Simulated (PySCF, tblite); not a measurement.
# C₃HLi: diradical character, part 2 of 4

tblite 0.8.0 and PySCF 2.14.0. Atoms count from 0. Earlier steps stand in the parts before.

## Step 9: Diradical character: BP86/def2-TZVP, geometry of multiplicity 3

What the job is given:

```
{"job": {"kind": "bs", "xc": "BP86", "basis": "def2-TZVP", "rks": true, "grid": 1}, "charge": 0, "high_spin_multiplicity": 3}
C      1.111219     0.044879    -0.230753
C     -0.168894    -0.005353     0.058101
C     -1.407911    -0.054309     0.336284
Li     2.935773     0.114784    -0.645690
H     -2.452845    -0.094297     0.576489
```

Method: BP86/def2-TZVP high-spin, broken-symmetry and restricted single points, gas phase.

What it wrote:

```text
high-spin state, multiplicity 3
final grid: 23096 points
cycle   1  E = -122.3090863381  dE = -3.781e-02  |g| = 5.802e-02  |ddm| = 7.970e-01
cycle   2  E = -122.3088675523  dE =  2.188e-04  |g| = 8.017e-02  |ddm| = 1.863e-01
cycle   3  E = -122.3116926042  dE = -2.825e-03  |g| = 4.633e-02  |ddm| = 1.065e-01
cycle   4  E = -122.3128219672  dE = -1.129e-03  |g| = 2.140e-02  |ddm| = 4.871e-02
cycle   5  E = -122.3131051243  dE = -2.832e-04  |g| = 1.196e-02  |ddm| = 3.020e-02
cycle   6  E = -122.3131788862  dE = -7.376e-05  |g| = 1.558e-03  |ddm| = 1.088e-02
cycle   7  E = -122.3131807296  dE = -1.843e-06  |g| = 2.739e-04  |ddm| = 3.787e-03
cycle   8  E = -122.3131807877  dE = -5.809e-08  |g| = 7.126e-05  |ddm| = 8.861e-04
cycle   9  E = -122.3131807926  dE = -4.980e-09  |g| = 1.657e-05  |ddm| = 3.158e-04
converged SCF energy = -122.3131807926

broken-symmetry state, M_S = 0, start: spins of the second site flipped
final grid: 23096 points
cycle   1  E = -122.3036019053  dE = -2.888e-03  |g| = 1.375e-02  |ddm| = 7.996e-02
cycle   2  E = -122.3035120365  dE =  8.987e-05  |g| = 2.106e-02  |ddm| = 3.431e-02
cycle   3  E = -122.3036760962  dE = -1.641e-04  |g| = 1.275e-02  |ddm| = 2.178e-02
cycle   4  E = -122.3037414556  dE = -6.536e-05  |g| = 7.729e-03  |ddm| = 1.537e-02
cycle   5  E = -122.3037774848  dE = -3.603e-05  |g| = 2.480e-03  |ddm| = 6.721e-03
cycle   6  E = -122.3037805482  dE = -3.063e-06  |g| = 2.384e-04  |ddm| = 1.974e-03
cycle   7  E = -122.3037805828  dE = -3.463e-08  |g| = 9.354e-05  |ddm| = 4.787e-04
cycle   8  E = -122.3037805905  dE = -7.745e-09  |g| = 1.428e-05  |ddm| = 2.003e-04
converged SCF energy = -122.3037805905

<S^2> high spin = 2.0267, broken symmetry = 1.0101
E(HS) - E(BS) = -2063.11 cm-1
J_noodleman = 2063.11 cm-1
J_unprojected = 1031.55 cm-1
J_yamaguchi = 2029.49 cm-1

restricted closed-shell singlet
final grid: 23096 points
cycle   1  E = -122.2746927446  dE =  1.452e-03  |g| = 1.146e-01  |ddm| = 1.311e+00
cycle   2  E = -122.2736154176  dE =  1.077e-03  |g| = 1.268e-01  |ddm| = 1.305e+00
cycle   3  E = -122.2762147522  dE = -2.599e-03  |g| = 8.265e-02  |ddm| = 1.003e-01
cycle   4  E = -122.2768963526  dE = -6.816e-04  |g| = 6.825e-02  |ddm| = 1.304e+00
cycle   5  E = -122.2772895323  dE = -3.932e-04  |g| = 5.729e-02  |ddm| = 1.304e+00
cycle   6  E = -122.2752226223  dE =  2.067e-03  |g| = 9.935e-02  |ddm| = 1.305e+00
cycle   7  E = -122.2754349508  dE = -2.123e-04  |g| = 9.724e-02  |ddm| = 1.459e-02
cycle   8  E = -122.2760373409  dE = -6.024e-04  |g| = 8.572e-02  |ddm| = 1.345e-02
cycle   9  E = -122.2771660738  dE = -1.129e-03  |g| = 5.922e-02  |ddm| = 4.812e-02
cycle  10  E = -122.2769480949  dE =  2.180e-04  |g| = 6.582e-02  |ddm| = 1.302e+00
cycle  11  E = -122.2750654417  dE =  1.883e-03  |g| = 1.043e-01  |ddm| = 7.890e-02
cycle  12  E = -122.2764580601  dE = -1.393e-03  |g| = 7.761e-02  |ddm| = 5.526e-02
cycle  13  E = -122.2754356880  dE =  1.022e-03  |g| = 9.704e-02  |ddm| = 1.303e+00
cycle  14  E = -122.2747645777  dE =  6.711e-04  |g| = 1.087e-01  |ddm| = 1.304e+00
cycle  15  E = -122.2769983210  dE = -2.234e-03  |g| = 6.531e-02  |ddm| = 1.296e+00
cycle  16  E = -122.2763345921  dE =  6.637e-04  |g| = 7.987e-02  |ddm| = 1.301e+00
cycle  17  E = -122.2773056858  dE = -9.711e-04  |g| = 5.574e-02  |ddm| = 1.301e+00
cycle  18  E = -122.2758844195  dE =  1.421e-03  |g| = 8.893e-02  |ddm| = 1.074e-01
cycle  19  E = -122.2765792170  dE = -6.948e-04  |g| = 7.600e-02  |ddm| = 1.357e-01
cycle  20  E = -122.2750388601  dE =  1.540e-03  |g| = 1.038e-01  |ddm| = 1.289e+00
cycle  21  E = -122.2749828632  dE =  5.600e-05  |g| = 1.047e-01  |ddm| = 9.566e-04
cycle  22  E = -122.2751742761  dE = -1.914e-04  |g| = 1.015e-01  |ddm| = 1.305e+00
cycle  23  E = -122.2753216970  dE = -1.474e-04  |g| = 9.893e-02  |ddm| = 3.171e-03
cycle  24  E = -122.2772537445  dE = -1.932e-03  |g| = 5.762e-02  |ddm| = 1.264e+00
cycle  25  E = -122.2771084527  dE =  1.453e-04  |g| = 6.166e-02  |ddm| = 2.245e-01
cycle  26  E = -122.2757185475  dE =  1.390e-03  |g| = 9.172e-02  |ddm| = 1.301e+00
cycle  27  E = -122.2747065757  dE =  1.012e-03  |g| = 1.087e-01  |ddm| = 1.916e-02
cycle  28  E = -122.2744818066  dE =  2.248e-04  |g| = 1.122e-01  |ddm| = 3.861e-03
cycle  29  E = -122.2764021626  dE = -1.920e-03  |g| = 7.805e-02  |ddm| = 1.305e+00
cycle  30  E = -122.2749316021  dE =  1.471e-03  |g| = 1.055e-01  |ddm| = 2.873e-02
cycle  31  E = -122.2769644842  dE = -2.033e-03  |g| = 6.412e-02  |ddm| = 1.304e+00
cycle  32  E = -122.2769125453  dE =  5.194e-05  |g| = 6.546e-02  |ddm| = 1.349e-02
cycle  33  E = -122.2757904896  dE =  1.122e-03  |g| = 9.123e-02  |ddm| = 1.304e+00
cycle  34  E = -122.2753314000  dE =  4.591e-04  |g| = 9.913e-02  |ddm| = 3.573e-02
cycle  35  E = -122.2768777400  dE = -1.546e-03  |g| = 6.792e-02  |ddm| = 4.378e-02
SCF not converged, last energy = -122.2768777400
restart with level shift 0.3
final grid: 23096 points
cycle   1  E = -122.2778144051  dE = -1.670e-03  |g| = 1.705e-02  |ddm| = 8.241e-02
cycle   2  E = -122.2780603517  dE = -2.459e-04  |g| = 9.527e-03  |ddm| = 4.806e-02
cycle   3  E = -122.2781549634  dE = -9.461e-05  |g| = 6.964e-03  |ddm| = 2.952e-02
cycle   4  E = -122.2782004249  dE = -4.546e-05  |g| = 3.894e-03  |ddm| = 2.192e-02
cycle   5  E = -122.2782196919  dE = -1.927e-05  |g| = 2.182e-03  |ddm| = 1.610e-02
cycle   6  E = -122.2782283933  dE = -8.701e-06  |g| = 1.608e-03  |ddm| = 1.047e-02
cycle   7  E = -122.2782327157  dE = -4.322e-06  |g| = 1.151e-03  |ddm| = 5.361e-03
cycle   8  E = -122.2782347533  dE = -2.038e-06  |g| = 7.715e-04  |ddm| = 3.758e-03
cycle   9  E = -122.2782356544  dE = -9.012e-07  |g| = 6.480e-04  |ddm| = 2.432e-03
cycle  10  E = -122.2782361214  dE = -4.669e-07  |g| = 5.145e-04  |ddm| = 1.468e-03
cycle  11  E = -122.2782363621  dE = -2.408e-07  |g| = 3.761e-04  |ddm| = 9.743e-04
cycle  12  E = -122.2782364828  dE = -1.207e-07  |g| = 2.789e-04  |ddm| = 6.544e-04
cycle  13  E = -122.2782365471  dE = -6.429e-08  |g| = 2.005e-04  |ddm| = 4.405e-04
cycle  14  E = -122.2782365793  dE = -3.222e-08  |g| = 1.515e-04  |ddm| = 2.972e-04
cycle  15  E = -122.2782365961  dE = -1.675e-08  |g| = 1.140e-04  |ddm| = 2.091e-04
cycle  16  E = -122.2782366050  dE = -8.949e-09  |g| = 8.268e-05  |ddm| = 1.474e-04
level shift removed, Fock matrix diagonalised once more
converged SCF energy = -122.2782366050
```

It took 22 s on 1 thread of Arm Neoverse N1, shared host; peak memory 0.31 GiB.

In short:

| quantity | value |
| --- | --- |
| J (Yamaguchi) | 2029 cm⁻¹ |
| low less high spin, projected | 11.8 kcal/mol |
| closed shell less high spin (no spin gap: the broken-symmetry state lies far lower) | 21.9 kcal/mol |

## Step 10: Diradical character: LC-wPBE/def2-TZVP, geometry of multiplicity 3

What the job is given:

```
{"job": {"kind": "bs", "xc": "LC-wPBE", "basis": "def2-TZVP", "rks": true, "grid": 1}, "charge": 0, "high_spin_multiplicity": 3}
C      1.111219     0.044879    -0.230753
C     -0.168894    -0.005353     0.058101
C     -1.407911    -0.054309     0.336284
Li     2.935773     0.114784    -0.645690
H     -2.452845    -0.094297     0.576489
```

Level: LC-wPBE/def2-TZVP high-spin, broken-symmetry and restricted single points, gas phase.

What it wrote:

```text
high-spin state, multiplicity 3
final grid: 23096 points
cycle   1  E = -122.2001451736  dE = -1.909e-02  |g| = 4.451e-02  |ddm| = 7.520e-01
cycle   2  E = -122.2025875587  dE = -2.442e-03  |g| = 2.391e-02  |ddm| = 1.246e-01
cycle   3  E = -122.2033405983  dE = -7.530e-04  |g| = 1.433e-02  |ddm| = 4.624e-02
cycle   4  E = -122.2038110859  dE = -4.705e-04  |g| = 6.419e-03  |ddm| = 5.050e-02
cycle   5  E = -122.2038777981  dE = -6.671e-05  |g| = 2.152e-03  |ddm| = 1.608e-02
cycle   6  E = -122.2038905162  dE = -1.272e-05  |g| = 7.334e-04  |ddm| = 7.188e-03
cycle   7  E = -122.2038927358  dE = -2.220e-06  |g| = 5.067e-04  |ddm| = 3.671e-03
cycle   8  E = -122.2038933266  dE = -5.908e-07  |g| = 2.550e-04  |ddm| = 1.537e-03
cycle   9  E = -122.2038936262  dE = -2.996e-07  |g| = 5.992e-05  |ddm| = 1.724e-03
cycle  10  E = -122.2038936252  dE =  1.007e-09  |g| = 1.190e-05  |ddm| = 3.312e-04
converged SCF energy = -122.2038936252

broken-symmetry state, M_S = 0, start: spins of the second site flipped
final grid: 23096 points
cycle   1  E = -122.1862069484  dE = -8.841e-03  |g| = 3.539e-02  |ddm| = 8.636e-02
cycle   2  E = -122.1883441825  dE = -2.137e-03  |g| = 1.908e-02  |ddm| = 4.413e-02
cycle   3  E = -122.1891031085  dE = -7.589e-04  |g| = 1.349e-02  |ddm| = 3.703e-02
cycle   4  E = -122.1892735878  dE = -1.705e-04  |g| = 3.485e-03  |ddm| = 1.484e-02
cycle   5  E = -122.1892889640  dE = -1.538e-05  |g| = 1.141e-03  |ddm| = 4.971e-03
cycle   6  E = -122.1892911948  dE = -2.231e-06  |g| = 4.445e-04  |ddm| = 1.989e-03
cycle   7  E = -122.1892916435  dE = -4.487e-07  |g| = 2.973e-04  |ddm| = 7.725e-04
cycle   8  E = -122.1892920112  dE = -3.677e-07  |g| = 9.549e-05  |ddm| = 1.204e-03
cycle   9  E = -122.1892920425  dE = -3.128e-08  |g| = 1.286e-05  |ddm| = 5.462e-04
cycle  10  E = -122.1892920429  dE = -4.492e-10  |g| = 2.888e-06  |ddm| = 5.569e-05
converged SCF energy = -122.1892920429

<S^2> high spin = 2.1165, broken symmetry = 1.0646
E(HS) - E(BS) = -3204.68 cm-1
J_noodleman = 3204.68 cm-1
J_unprojected = 1602.34 cm-1
J_yamaguchi = 3046.48 cm-1

restricted closed-shell singlet
final grid: 23096 points
cycle   1  E = -122.1555040739  dE = -4.683e-03  |g| = 2.763e-02  |ddm| = 1.257e-01
cycle   2  E = -122.1560950696  dE = -5.910e-04  |g| = 1.412e-02  |ddm| = 6.358e-02
cycle   3  E = -122.1561954455  dE = -1.004e-04  |g| = 1.085e-02  |ddm| = 3.154e-02
cycle   4  E = -122.1562484911  dE = -5.305e-05  |g| = 3.319e-03  |ddm| = 2.189e-02
cycle   5  E = -122.1562531255  dE = -4.634e-06  |g| = 3.359e-04  |ddm| = 8.968e-03
cycle   6  E = -122.1562532493  dE = -1.238e-07  |g| = 7.105e-05  |ddm| = 2.719e-03
cycle   7  E = -122.1562532543  dE = -5.026e-09  |g| = 3.732e-05  |ddm| = 4.836e-04
converged SCF energy = -122.1562532543
```

It took 14 s on 1 thread of Arm Neoverse N1, shared host; peak memory 0.4 GiB.

Key values:

| quantity | value |
| --- | --- |
| J (Yamaguchi) | 3046 cm⁻¹ |
| low less high spin, projected | 18.4 kcal/mol |
| closed shell less high spin (no spin gap: the broken-symmetry state lies far lower) | 29.9 kcal/mol |

## Step 11: Diradical character: LC-wPBE/def2-TZVP, X2C, other SCF options, geometry of multiplicity 3

What the job is given:

```
{"job": {"kind": "bs", "xc": "LC-wPBE", "basis": "def2-TZVP", "rks": true, "grid": 1, "x2c": true, "scf": {"level_shift": 0.1, "damp": 0.3, "max_cycle": 94}}, "charge": 0, "high_spin_multiplicity": 3}
C      1.111219     0.044879    -0.230753
C     -0.168894    -0.005353     0.058101
C     -1.407911    -0.054309     0.336284
Li     2.935773     0.114784    -0.645690
H     -2.452845    -0.094297     0.576489
```

Level: LC-wPBE/def2-TZVP high-spin, broken-symmetry and restricted single points, scalar X2C, gas phase.

What it wrote:

```text
high-spin state, multiplicity 3
damping 0.30 in the first 6 cycles
final grid: 23096 points
cycle   1  E = -122.1921630600  dE =  2.594e-01  |g| = 2.389e-01  |ddm| = 1.717e+00
cycle   2  E = -122.2283313493  dE = -3.617e-02  |g| = 1.258e-01  |ddm| = 3.599e-01
cycle   3  E = -122.2393828904  dE = -1.105e-02  |g| = 6.242e-02  |ddm| = 2.377e-01
cycle   4  E = -122.2432877009  dE = -3.905e-03  |g| = 3.797e-02  |ddm| = 1.494e-01
cycle   5  E = -122.2450643845  dE = -1.777e-03  |g| = 2.642e-02  |ddm| = 9.465e-02
cycle   6  E = -122.2463768373  dE = -1.312e-03  |g| = 1.664e-02  |ddm| = 9.494e-02
cycle   7  E = -122.2469005691  dE = -5.237e-04  |g| = 1.088e-02  |ddm| = 4.759e-02
cycle   8  E = -122.2471987566  dE = -2.982e-04  |g| = 7.384e-03  |ddm| = 4.418e-02
cycle   9  E = -122.2472845998  dE = -8.584e-05  |g| = 1.222e-03  |ddm| = 2.322e-02
cycle  10  E = -122.2472893982  dE = -4.798e-06  |g| = 4.571e-04  |ddm| = 4.651e-03
cycle  11  E = -122.2472899344  dE = -5.361e-07  |g| = 2.668e-04  |ddm| = 1.327e-03
cycle  12  E = -122.2472901336  dE = -1.993e-07  |g| = 1.261e-04  |ddm| = 9.282e-04
cycle  13  E = -122.2472902058  dE = -7.211e-08  |g| = 6.870e-05  |ddm| = 5.426e-04
cycle  14  E = -122.2472902465  dE = -4.079e-08  |g| = 2.577e-05  |ddm| = 3.327e-04
cycle  15  E = -122.2472902627  dE = -1.618e-08  |g| = 9.126e-06  |ddm| = 1.174e-04
cycle  16  E = -122.2472902631  dE = -3.500e-10  |g| = 3.506e-06  |ddm| = 4.503e-05
level shift removed, Fock matrix diagonalised once more
converged SCF energy = -122.2472902631

broken-symmetry state, M_S = 0, start: spins of the second site flipped
damping 0.30 in the first 6 cycles
final grid: 23096 points
cycle   1  E = -122.2289378950  dE = -8.170e-03  |g| = 3.840e-02  |ddm| = 7.548e-02
cycle   2  E = -122.2306939604  dE = -1.756e-03  |g| = 2.671e-02  |ddm| = 2.817e-02
cycle   3  E = -122.2315998225  dE = -9.059e-04  |g| = 1.926e-02  |ddm| = 1.992e-02
cycle   4  E = -122.2320879606  dE = -4.881e-04  |g| = 1.413e-02  |ddm| = 1.461e-02
cycle   5  E = -122.2323560006  dE = -2.680e-04  |g| = 1.046e-02  |ddm| = 1.081e-02
cycle   6  E = -122.2325635162  dE = -2.075e-04  |g| = 6.471e-03  |ddm| = 1.216e-02
cycle   7  E = -122.2326433963  dE = -7.988e-05  |g| = 4.030e-03  |ddm| = 7.436e-03
cycle   8  E = -122.2326934541  dE = -5.006e-05  |g| = 6.572e-04  |ddm| = 1.024e-02
cycle   9  E = -122.2326947884  dE = -1.334e-06  |g| = 3.071e-04  |ddm| = 1.470e-03
cycle  10  E = -122.2326951985  dE = -4.102e-07  |g| = 1.508e-04  |ddm| = 9.156e-04
cycle  11  E = -122.2326952859  dE = -8.735e-08  |g| = 8.692e-05  |ddm| = 4.035e-04
cycle  12  E = -122.2326953260  dE = -4.010e-08  |g| = 2.547e-05  |ddm| = 4.123e-04
cycle  13  E = -122.2326953294  dE = -3.435e-09  |g| = 9.484e-06  |ddm| = 1.089e-04
level shift removed, Fock matrix diagonalised once more
converged SCF energy = -122.2326953294

<S^2> high spin = 2.1166, broken symmetry = 1.0646
E(HS) - E(BS) = -3203.22 cm-1
J_noodleman = 3203.22 cm-1
J_unprojected = 1601.61 cm-1
J_yamaguchi = 3045.05 cm-1

restricted closed-shell singlet
damping 0.30 in the first 6 cycles
final grid: 23096 points
cycle   1  E = -122.1985946193  dE = -4.368e-03  |g| = 3.022e-02  |ddm| = 1.088e-01
cycle   2  E = -122.1991942004  dE = -5.996e-04  |g| = 1.828e-02  |ddm| = 3.899e-02
cycle   3  E = -122.1994465349  dE = -2.523e-04  |g| = 1.206e-02  |ddm| = 2.725e-02
cycle   4  E = -122.1995603396  dE = -1.138e-04  |g| = 8.098e-03  |ddm| = 1.946e-02
cycle   5  E = -122.1996129684  dE = -5.263e-05  |g| = 5.497e-03  |ddm| = 1.400e-02
cycle   6  E = -122.1996469823  dE = -3.401e-05  |g| = 2.867e-03  |ddm| = 1.512e-02
cycle   7  E = -122.1996564593  dE = -9.477e-06  |g| = 1.511e-03  |ddm| = 8.824e-03
cycle   8  E = -122.1996601054  dE = -3.646e-06  |g| = 3.807e-04  |ddm| = 9.361e-03
cycle   9  E = -122.1996602823  dE = -1.768e-07  |g| = 1.239e-04  |ddm| = 1.510e-03
cycle  10  E = -122.1996603131  dE = -3.084e-08  |g| = 5.327e-05  |ddm| = 9.457e-04
cycle  11  E = -122.1996603184  dE = -5.310e-09  |g| = 2.192e-05  |ddm| = 3.179e-04
level shift removed, Fock matrix diagonalised once more
converged SCF energy = -122.1996603184
```

Run time: 20 s. Hardware: 1 thread of Arm Neoverse N1, shared host; peak memory 0.4 GiB.

From this job:

| quantity | value |
| --- | --- |
| J (Yamaguchi) | 3045 cm⁻¹ |
| low less high spin, projected | 18.4 kcal/mol |
| closed shell less high spin (no spin gap: the broken-symmetry state lies far lower) | 29.9 kcal/mol |

## Step 12: Diradical character: LC-wPBE/def2-TZVP in dimethylsulfoxide, geometry of multiplicity 3

What the job is given:

```
{"job": {"kind": "bs", "xc": "LC-wPBE", "basis": "def2-TZVP", "rks": true, "grid": 1, "solvent": "dimethylsulfoxide"}, "charge": 0, "high_spin_multiplicity": 3}
C      1.111219     0.044879    -0.230753
C     -0.168894    -0.005353     0.058101
C     -1.407911    -0.054309     0.336284
Li     2.935773     0.114784    -0.645690
H     -2.452845    -0.094297     0.576489
```

With the program's defaults for keys left out, this is: LC-wPBE/def2-TZVP high-spin, broken-symmetry and restricted single points, IEF-PCM dimethylsulfoxide.

What it wrote:

```text
high-spin state, multiplicity 3
final grid: 23096 points
cycle   1  E = -122.1830734111  dE =  2.252e-01  |g| = 2.197e-01  |ddm| = 1.740e+00
cycle   2  E = -122.2093056363  dE = -2.623e-02  |g| = 1.704e-01  |ddm| = 5.929e-01
cycle   3  E = -122.2255528526  dE = -1.625e-02  |g| = 5.185e-02  |ddm| = 2.113e-01
cycle   4  E = -122.2289418130  dE = -3.389e-03  |g| = 2.332e-02  |ddm| = 1.212e-01
cycle   5  E = -122.2300057379  dE = -1.064e-03  |g| = 9.554e-03  |ddm| = 7.418e-02
cycle   6  E = -122.2302601225  dE = -2.544e-04  |g| = 2.225e-03  |ddm| = 3.853e-02
cycle   7  E = -122.2302727375  dE = -1.262e-05  |g| = 7.383e-04  |ddm| = 7.686e-03
cycle   8  E = -122.2302739667  dE = -1.229e-06  |g| = 4.899e-04  |ddm| = 2.734e-03
cycle   9  E = -122.2302744314  dE = -4.647e-07  |g| = 2.364e-04  |ddm| = 1.385e-03
cycle  10  E = -122.2302746504  dE = -2.190e-07  |g| = 1.114e-04  |ddm| = 1.034e-03
cycle  11  E = -122.2302747215  dE = -7.117e-08  |g| = 2.837e-05  |ddm| = 6.921e-04
cycle  12  E = -122.2302747361  dE = -1.452e-08  |g| = 1.010e-05  |ddm| = 1.540e-04
cycle  13  E = -122.2302747363  dE = -2.435e-10  |g| = 5.915e-06  |ddm| = 4.308e-05
converged SCF energy = -122.2302747363

broken-symmetry state, M_S = 0, start: spins of the second site flipped
final grid: 23096 points
cycle   1  E = -122.2127173436  dE = -8.821e-03  |g| = 3.523e-02  |ddm| = 8.492e-02
cycle   2  E = -122.2148055582  dE = -2.088e-03  |g| = 1.852e-02  |ddm| = 4.162e-02
cycle   3  E = -122.2155656652  dE = -7.601e-04  |g| = 1.061e-02  |ddm| = 3.843e-02
cycle   4  E = -122.2156758308  dE = -1.102e-04  |g| = 2.994e-03  |ddm| = 1.268e-02
cycle   5  E = -122.2156871581  dE = -1.133e-05  |g| = 8.969e-04  |ddm| = 4.583e-03
cycle   6  E = -122.2156884981  dE = -1.340e-06  |g| = 3.372e-04  |ddm| = 1.680e-03
cycle   7  E = -122.2156889110  dE = -4.130e-07  |g| = 1.991e-04  |ddm| = 1.023e-03
cycle   8  E = -122.2156890382  dE = -1.271e-07  |g| = 8.850e-05  |ddm| = 4.941e-04
cycle   9  E = -122.2156890726  dE = -3.441e-08  |g| = 1.501e-05  |ddm| = 4.120e-04
cycle  10  E = -122.2156890652  dE =  7.378e-09  |g| = 5.040e-06  |ddm| = 8.203e-05
converged SCF energy = -122.2156890652

<S^2> high spin = 2.1105, broken symmetry = 1.0620
E(HS) - E(BS) = -3201.18 cm-1
J_noodleman = 3201.18 cm-1
J_unprojected = 1600.59 cm-1
J_yamaguchi = 3053.12 cm-1

restricted closed-shell singlet
final grid: 23096 points
cycle   1  E = -122.1834309208  dE = -4.563e-03  |g| = 2.754e-02  |ddm| = 1.281e-01
cycle   2  E = -122.1840147150  dE = -5.838e-04  |g| = 1.326e-02  |ddm| = 5.287e-02
cycle   3  E = -122.1841131575  dE = -9.844e-05  |g| = 9.152e-03  |ddm| = 3.240e-02
cycle   4  E = -122.1841535626  dE = -4.041e-05  |g| = 2.658e-03  |ddm| = 1.585e-02
cycle   5  E = -122.1841562108  dE = -2.648e-06  |g| = 3.309e-04  |ddm| = 4.655e-03
cycle   6  E = -122.1841563148  dE = -1.040e-07  |g| = 1.663e-04  |ddm| = 1.596e-03
cycle   7  E = -122.1841563295  dE = -1.471e-08  |g| = 7.867e-05  |ddm| = 2.766e-04
cycle   8  E = -122.1841563152  dE =  1.431e-08  |g| = 2.453e-05  |ddm| = 3.071e-04
cycle   9  E = -122.1841563165  dE = -1.348e-09  |g| = 7.831e-06  |ddm| = 1.031e-04
converged SCF energy = -122.1841563165
```

Wall time 9.2 s (1 thread of Arm Neoverse N1, shared host); peak memory 0.4 GiB.

From this job:

| quantity | value |
| --- | --- |
| J (Yamaguchi) | 3053 cm⁻¹ |
| low less high spin, projected | 18.4 kcal/mol |
| closed shell less high spin (no spin gap: the broken-symmetry state lies far lower) | 28.9 kcal/mol |

## Step 13: Diradical character (C₃HLi (quintet)): CASSCF and SC-NEVPT2/def2-TZVP (4,4), other SCF options, geometry of multiplicity 3

What the job is given:

```
{"job": {"kind": "cas", "basis": "def2-TZVP", "active": "magnetic", "scf": {"max_cycle": 71}, "max_cycle": 30}, "charge": 0, "high_spin_multiplicity": 5}
C      1.111219     0.044879    -0.230753
C     -0.168894    -0.005353     0.058101
C     -1.407911    -0.054309     0.336284
Li     2.935773     0.114784    -0.645690
H     -2.452845    -0.094297     0.576489
```

With the program's defaults for keys left out, this is: CASSCF and SC-NEVPT2/def2-TZVP spin states, gas phase.

What it wrote:

```text
start orbitals: natural orbitals of the high-spin HF determinant (converged)
active space: 4 electrons in 4 orbitals, 9 closed; orbitals optimised for multiplicities 5 3 1
macro   0  E = -121.4105773728  dE =  0.000e+00  |g| = 3.518e-01
macro   1  E = -121.4368440807  dE = -2.627e-02  |g| = 2.060e-01
macro   2  E = -121.4342975983  step rejected
macro   3  E = -121.4412280261  dE = -4.384e-03  |g| = 1.435e-01
macro   4  E = -121.4440185261  dE = -2.790e-03  |g| = 4.193e-02
macro   5  E = -121.4445755590  dE = -5.570e-04  |g| = 2.229e-02
macro   6  E = -121.4448759936  dE = -3.004e-04  |g| = 1.858e-02
macro   7  E = -121.4450717764  dE = -1.958e-04  |g| = 1.599e-02
macro   8  E = -121.4451904410  dE = -1.187e-04  |g| = 1.065e-02
macro   9  E = -121.4452265807  dE = -3.614e-05  |g| = 4.708e-03
macro  10  E = -121.4452334342  dE = -6.854e-06  |g| = 1.488e-03
macro  11  E = -121.4452344840  dE = -1.050e-06  |g| = 7.259e-04
macro  12  E = -121.4452349285  dE = -4.446e-07  |g| = 5.870e-04
macro  13  E = -121.4452351135  dE = -1.849e-07  |g| = 4.069e-04
macro  14  E = -121.4452351772  dE = -6.372e-08  |g| = 1.789e-04
CASSCF converged, mean energy = -121.4452351772
2S+1 = 5  root 0  E(CAS) = -121.33570515  E(NEVPT2) = -121.76232889  occupations 1.000 1.000 1.000 1.000
2S+1 = 3  root 0  E(CAS) = -121.50448415  E(NEVPT2) = -122.00778913  occupations 2.000 1.000 1.000 0.000
2S+1 = 1  root 0  E(CAS) = -121.49551623  E(NEVPT2) = -121.96200833  occupations 1.918 1.910 0.172 0.000
D(spin-spin) = -0.0064 cm-1, E/D = 0.147
```

Run time: 3.2 s. Hardware: 1 thread of Arm Neoverse N1, shared host; peak memory 0.4 GiB.

What is wrong: the input is at fault (high-spin multiplicity too high), so its values are no properties of the molecule.

(Part 2 of 4 ends here.)
